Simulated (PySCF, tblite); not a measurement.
**C4H9N3Si: geometry, infrared bands and NMR shifts**

What infrared bands and NMR shifts should C4H9N3Si (`CCn1cc([SiH3])nn1`) show?

Programs: tblite 0.8.0 and PySCF 2.14.0, with density-fitted response routines of our own. Each step states its level of theory. These are calculated values for one molecule in the gas phase, unless marked as measured. Atoms count from 0, in the outputs and in this text.

### 1 The molecule as given

17 atoms, charge 0, multiplicity 1; geometry from: force field or distance geometry start.

Bonds of the start (Å): C0–C1 1.52, C1–N2 1.47, N2–C3 1.36, C3–C4 1.41, C4–Si5 1.84, C4–N6 1.34, N6–N7 1.32, N7–N2 1.31, C0–H8 1.11, C0–H9 1.10, C0–H10 1.12, C1–H11 1.14, C1–H12 1.08, C3–H13 1.08, Si5–H14 1.47, Si5–H15 1.46, Si5–H16 1.48.

### 2 Geometry optimisation with GFN2-xTB

Job settings and geometry (Å):

```
{"job": {"kind": "relax", "xc": "GFN2-xTB", "basis": "xTB"}, "charge": 0, "multiplicity": 1}
C     -2.641800     0.461400     0.326800
C     -1.873100    -0.714200    -0.252900
N     -0.539200    -0.667800     0.357300
C      0.483600     0.028100    -0.215400
C      1.543100    -0.189100     0.683200
Si     3.214300     0.529200     0.393300
N      1.132500    -0.957800     1.696700
N     -0.136000    -1.226400     1.476700
H     -2.063400     0.986500     1.115800
H     -3.578700     0.097800     0.785500
H     -2.836300     1.203500    -0.490900
H     -2.380700    -1.660700     0.123800
H     -1.783400    -0.673500    -1.331400
H      0.489000     0.594800    -1.130000
H      3.151100     1.953600     0.756900
H      3.661400     0.372800    -0.992900
H      4.150800    -0.126200     1.336800
```

The run is started by

```sh
$ OMP_NUM_THREADS=1 python probes_run.py task.json out
```

This one command runs all jobs of the session in turn.

Log:

```text
step      E/eV     max force
  0    -642.49006    2.443
  1    -642.70327    0.789
  2    -642.75927    0.682
  3    -642.79411    0.419
  4    -642.80920    0.325
  5    -642.82246    0.277
  6    -642.83397    0.311
  7    -642.84194    0.206
  8    -642.84631    0.138
  9    -642.84984    0.128
 10    -642.85333    0.184
 11    -642.85674    0.194
 12    -642.85968    0.150
 13    -642.86249    0.156
 14    -642.86588    0.165
 15    -642.86986    0.154
 16    -642.87357    0.165
 17    -642.87671    0.127
 18    -642.87978    0.124
 19    -642.88318    0.152
 20    -642.88691    0.166
 21    -642.89038    0.135
 22    -642.89330    0.124
 23    -642.89606    0.122
 24    -642.89899    0.136
 25    -642.90226    0.142
 26    -642.90602    0.140
 27    -642.91039    0.151
 28    -642.91521    0.171
 29    -642.91971    0.156
 30    -642.92321    0.122
 31    -642.92572    0.116
 32    -642.92752    0.121
 33    -642.92893    0.092
 34    -642.93041    0.097
 35    -642.93235    0.122
 36    -642.93488    0.193
 37    -642.93750    0.230
 38    -642.94069    0.184
 39    -642.94420    0.089
 40    -642.94610    0.098
 41    -642.94835    0.121
 42    -642.95147    0.146
 43    -642.95483    0.122
 44    -642.95725    0.116
 45    -642.95875    0.124
 46    -642.96069    0.125
 47    -642.96333    0.124
 48    -642.96636    0.113
 49    -642.96978    0.093
 50    -642.97277    0.098
 51    -642.97476    0.095
 52    -642.97607    0.087
 53    -642.97712    0.074
 54    -642.97824    0.092
 55    -642.97925    0.085
 56    -642.98062    0.070
 57    -642.98145    0.076
 58    -642.98280    0.064
 59    -642.98338    0.036
 60    -642.98361    0.022
 61    -642.98370    0.025
 62    -642.98380    0.022
 63    -642.98391    0.024
 64    -642.98400    0.029
 65    -642.98409    0.025
 66    -642.98418    0.019
 67    -642.98427    0.019
 68    -642.98435    0.017
 69    -642.98443    0.022
 70    -642.98450    0.020
 71    -642.98457    0.017
 72    -642.98463    0.017
 73    -642.98466    0.013
 74    -642.98469    0.012
 75    -642.98470    0.011
 76    -642.98472    0.007
```

Step by step: (not every step is listed)

| step | energy from step 0 (eV) | largest force (eV/Å) |
| --- | --- | --- |
| 0 | 0.0000 | 2.4432 |
| 1 | -0.2132 | 0.7890 |
| 2 | -0.2692 | 0.6825 |
| 3 | -0.3041 | 0.4186 |
| 4 | -0.3191 | 0.3247 |
| 5 | -0.3324 | 0.2770 |
| 6 | -0.3439 | 0.3108 |
| 7 | -0.3519 | 0.2059 |
| 8 | -0.3563 | 0.1381 |
| 14 | -0.3758 | 0.1649 |
| 20 | -0.3968 | 0.1660 |
| 26 | -0.4160 | 0.1404 |
| 32 | -0.4375 | 0.1206 |
| 38 | -0.4506 | 0.1836 |
| 44 | -0.4672 | 0.1165 |
| 50 | -0.4827 | 0.0977 |
| 56 | -0.4906 | 0.0699 |
| 62 | -0.4937 | 0.0218 |
| 68 | -0.4943 | 0.0174 |
| 71 | -0.4945 | 0.0171 |
| 72 | -0.4946 | 0.0166 |
| 73 | -0.4946 | 0.0127 |
| 74 | -0.4946 | 0.0117 |
| 75 | -0.4946 | 0.0107 |
| 76 | -0.4947 | 0.0073 |

Close pairs (by a distance rule), those that changed most:

| bond | before (Å) | after (Å) | change (Å) |
| --- | --- | --- | --- |
| C1–H11 | 1.138 | 1.092 | -0.046 |
| N6–N7 | 1.315 | 1.275 | -0.040 |
| C0–H10 | 1.121 | 1.088 | -0.033 |
| C1–N2 | 1.468 | 1.437 | -0.031 |
| C4–Si5 | 1.842 | 1.870 | +0.028 |
| C3–C4 | 1.406 | 1.381 | -0.025 |
| Si5–H16 | 1.482 | 1.457 | -0.025 |
| C0–H8 | 1.110 | 1.087 | -0.023 |

The final coordinates are the input of the step that follows.

### 3 Vibrational analysis with GFN2-xTB

Job settings and geometry (Å):

```
{"job": {"kind": "ir", "xc": "GFN2-xTB", "basis": "xTB"}, "charge": 0, "multiplicity": 1}
C     -2.692453     0.479507     0.298659
C     -1.897675    -0.771373    -0.065193
N     -0.520629    -0.644172     0.323722
C      0.455968     0.095027    -0.245146
C      1.571666    -0.113404     0.541033
Si     3.313919     0.554498     0.411626
N      1.192756    -0.960674     1.531503
N     -0.037817    -1.265933     1.395506
H     -2.639263     0.657906     1.369892
H     -3.733726     0.349963     0.017572
H     -2.297342     1.351198    -0.218707
H     -2.292890    -1.639957     0.466090
H     -1.947338    -0.955477    -1.142864
H      0.301533     0.679784    -1.127819
H      3.289863     1.986111     0.731674
H      3.752408     0.387810    -0.979392
H      4.174021    -0.178784     1.331396
```

Log:

```text
mode    cm-1     km/mol
  1     -15.8      0.14
  2      46.2      2.92
  3      93.6      0.18
  4     144.1      2.51
  5     194.7      0.07
  6     207.9      1.03
  7     333.2      2.13
  8     388.8      1.93
  9     456.9     12.45
 10     536.8     60.04
 11     546.5     67.31
 12     641.5     12.20
 13     696.1      3.64
 14     709.7      0.17
 15     769.0    159.00
 16     775.5    319.20
 17     783.2     25.91
 18     797.8    337.26
 19     822.5      5.19
 20     995.2     16.83
 21    1014.7      6.54
 22    1057.3     39.92
 23    1076.8      5.56
 24    1083.7      5.48
 25    1096.6      7.72
 26    1213.6      9.37
 27    1256.0     31.28
 28    1287.9     30.60
 29    1322.3     11.96
 30    1377.9     43.67
 31    1405.9      8.50
 32    1432.5      8.71
 33    1447.6      2.24
 34    1482.5     59.27
 35    1487.5      5.88
 36    1494.6      0.79
 37    2225.9    395.51
 38    2234.9    238.39
 39    2322.8    271.26
 40    2954.3     27.80
 41    2994.6      7.03
 42    3039.0     26.43
 43    3049.4     17.23
 44    3054.9     25.90
 45    3181.1     16.20
```

Which atoms move in the most intense modes:

| cm⁻¹ | km/mol | atoms |
| --- | --- | --- |
| 537 | 60.0 | H16 51 %, H14 22 %, Si5 11 % |
| 546 | 67.3 | H15 40 %, H14 28 % |
| 769 | 159.0 | H16 52 %, H15 35 % |
| 776 | 319.2 | H14 43 %, H16 28 %, H15 18 % |
| 798 | 337.3 | H15 45 %, H14 43 % |
| 2226 | 395.5 | H15 84 %, H14 13 % |
| 2235 | 238.4 | H14 84 %, H15 13 % |
| 2323 | 271.3 | H16 97 % |

### 4 Chemical shifts: PBE0/pcSseg-1

Same as in step 3 but for these lines:

```diff
@@ -1,2 +1,2 @@
-{"job": {"kind": "ir", "xc": "GFN2-xTB", "basis": "xTB"}, "charge": 0, "multiplicity": 1}
+{"job": {"kind": "nmr", "xc": "PBE0", "basis": "pcSseg-1"}, "charge": 0, "multiplicity": 1}
 C     -2.692453     0.479507     0.298659
```

With the program's defaults for keys left out, this is: GIAO PBE0/pcSseg-1 NMR shielding, non-relativistic, gas phase.

Log:

```text
coarse grid: 14736 points
cycle   1  E = -610.9079703951  dE =  1.272e+00  |g| = 4.722e-01  |ddm| = 3.826e+00
cycle   2  E = -610.8268399709  dE =  8.113e-02  |g| = 7.857e-01  |ddm| = 1.095e+00
cycle   3  E = -610.9566000216  dE = -1.298e-01  |g| = 1.372e-01  |ddm| = 7.230e-01
cycle   4  E = -610.9602449905  dE = -3.645e-03  |g| = 4.772e-02  |ddm| = 1.313e-01
cycle   5  E = -610.9607453944  dE = -5.004e-04  |g| = 1.089e-02  |ddm| = 4.649e-02
cycle   6  E = -610.9607641447  dE = -1.875e-05  |g| = 4.915e-03  |ddm| = 1.078e-02
cycle   7  E = -610.9607691702  dE = -5.026e-06  |g| = 5.499e-04  |ddm| = 3.533e-03
final grid: 138088 points
cycle   8  E = -611.0038051766  dE = -3.352e-05  |g| = 6.805e-03  |ddm| = 3.068e-02
cycle   9  E = -611.0038028331  dE =  2.344e-06  |g| = 7.553e-03  |ddm| = 1.328e-02
cycle  10  E = -611.0038166786  dE = -1.385e-05  |g| = 1.345e-03  |ddm| = 6.995e-03
cycle  11  E = -611.0038170592  dE = -3.806e-07  |g| = 3.562e-04  |ddm| = 1.276e-03
cycle  12  E = -611.0038170822  dE = -2.307e-08  |g| = 1.320e-04  |ddm| = 3.252e-04
cycle  13  E = -611.0038170856  dE = -3.371e-09  |g| = 3.210e-05  |ddm| = 1.165e-04
cycle  14  E = -611.0038170858  dE = -2.076e-10  |g| = 8.457e-06  |ddm| = 3.534e-05
converged SCF energy = -611.0038170858

GIAO shielding tensors (ppm)
atom      isotropic    diamagn.    paramagn.     s11        s22        s33       span
  0 C      166.143     247.462     -81.319    150.542    161.659    186.230     35.688
  1 C      140.942     244.962    -104.020    118.194    133.285    171.347     53.152
  2 N      -11.304     334.118    -345.422   -162.744     16.442    112.390    275.134
  3 C       50.747     255.406    -204.659    -37.713     49.627    140.328    178.041
  4 C       46.626     256.717    -210.091    -24.222     34.369    129.731    153.953
  5 Si     434.033     880.229    -446.196    408.441    433.933    459.725     51.284
  6 N     -133.351     328.061    -461.412   -381.877   -191.914    173.737    555.614
  7 N     -140.149     318.254    -458.403   -381.351   -133.527     94.432    475.783
  8 H       30.120      29.701       0.419     26.087     28.899     35.372      9.285
  9 H       30.348      27.362       2.985     26.217     27.110     37.717     11.500
 10 H       30.246      30.971      -0.726     25.489     29.801     35.447      9.958
 11 H       26.844      29.593      -2.750     22.309     26.394     31.828      9.519
 12 H       27.471      30.581      -3.110     23.332     26.670     32.410      9.078
 13 H       23.982      34.887     -10.905     21.591     22.079     28.275      6.684
 14 H       27.141      28.596      -1.455     23.800     25.485     32.137      8.337
 15 H       27.163      28.663      -1.500     23.500     25.970     32.019      8.519
 16 H       26.999      28.030      -1.031     23.345     25.787     31.865      8.520
```

Run time: 26 s. Hardware: 1 thread of Arm Neoverse V1, shared host; peak memory 0.84 GiB.

The references, computed at this level on geometries of the same kind, shield at (ppm): 1H TMS 31.72, 13C TMS 186.9, 29Si TMS 349.2, 15N NH3 267.7. Their shielding less the atom's gives the shift. The references are single molecules in the gas phase, so shifts against H2O, NH3 or PH3 are not on the usual liquid scales. Atoms listed in one row are averaged.

| atoms | environment | σ (ppm) | δ (ppm) | δ scaled to CDCl3 |
| --- | --- | --- | --- | --- |
| C4 | substituted aromatic carbon next to a ring nitrogen | 46.6 | 140.3 | 135.0 |
| C3 | aromatic CH next to a ring nitrogen | 50.7 | 136.2 | 131.0 |
| C1 | sp3 CH2 bonded to N | 140.9 | 46.0 | 43.0 |
| C0 | methyl carbon | 166.1 | 20.8 | 18.4 |
| H13 | hydrogen on an aromatic CH next to a ring nitrogen | 23.98 | 7.74 | 7.40 |
| H14, H15, H16 | hydrogen on a silicon bonded to C | 27.10 | 4.62 | – |
| H11, H12 | hydrogen on an sp3 CH2 bonded to N | 27.16 | 4.56 | 4.40 |
| H8, H9, H10 | hydrogen on a methyl carbon | 30.24 | 1.48 | 1.50 |
| N7 | pyridine-type nitrogen of an azole | -140.1 | 407.9 | – |
| N6 | pyridine-type nitrogen of an azole | -133.4 | 401.1 | – |
| N2 | pyrrole-type ring nitrogen | -11.3 | 279.0 | – |
| Si5 | silicon bonded to C, 3 H | 434.0 | -84.9 | – |

The scaled column applies a straight-line fit of computed shieldings to shifts measured in CDCl3 (root-mean-square error 0.16 ppm for H, 1.9 ppm for C).

The run also stored atomic charges by several schemes (e):

| atoms | Mulliken | IAO | Hirshfeld | ESP fit |
| --- | --- | --- | --- | --- |
| C0 | -0.29 | -0.43 | -0.12 | -0.12 |
| C1 | 0.00 | -0.15 | 0.00 | 0.07 |
| N2 | -0.43 | 0.04 | 0.05 | 0.49 |
| C3 | 0.17 | -0.13 | -0.03 | -0.58 |
| C4 | -0.21 | -0.25 | -0.10 | 0.30 |
| Si5 | 0.55 | 0.62 | 0.31 | 0.31 |
| N6 | -0.25 | -0.19 | -0.14 | -0.32 |
| N7 | -0.03 | -0.12 | -0.08 | -0.31 |

Mayer bond orders: C0–C1 1.05, C1–N2 0.88, N2–C3 1.16, C3–C4 1.42, C4–Si5 0.88, C4–N6 1.31, N6–N7 1.49, N7–N2 1.16.

Ring of atoms N2, C3, C4, N6, N7: NICS(0) -12.6, NICS(1) -13.3, NICS(1)zz -33.6 ppm.

### 5 What came out

| quantity | value |
| --- | --- |
| strongest single infrared mode (GFN2-xTB) | 2226 cm⁻¹, 396 km/mol |
| zero-point energy (GFN2-xTB) | 79.4 kcal/mol |
| 13C shifts against TMS (PBE0/pcSseg-1) | 140.3, 136.2, 46.0, 20.8 ppm |
| 1H shifts against TMS (PBE0/pcSseg-1) | 7.74, 4.62, 4.56, 1.48 ppm |
| 15N shifts against NH3 (PBE0/pcSseg-1) | 407.9, 401.1, 279.0 ppm |
| 29Si shifts against TMS (PBE0/pcSseg-1) | -84.9 ppm |

In words: Relaxing lowered the energy by 0.495 eV in 76 steps; the bonded pair that moved most is C1–H11, from 1.138 to 1.092 Å. The lowest mode is slightly imaginary (16i cm⁻¹), a soft motion within the noise of the Hessian, so the minimum is not strictly shown. The strongest single mode, at 2226 cm⁻¹, moves mainly H15. Unscaled tight-binding wavenumbers are off by several per cent, some by more. Its intensities can rank the bands wrongly. At PBE0/pcSseg-1: Shielding is most anisotropic at N6 (span 556 ppm, paramagnetic term -461 ppm). NICS(1)zz of -34 ppm above the planar ring from N2 marks a diatropic (aromatic) ring current.
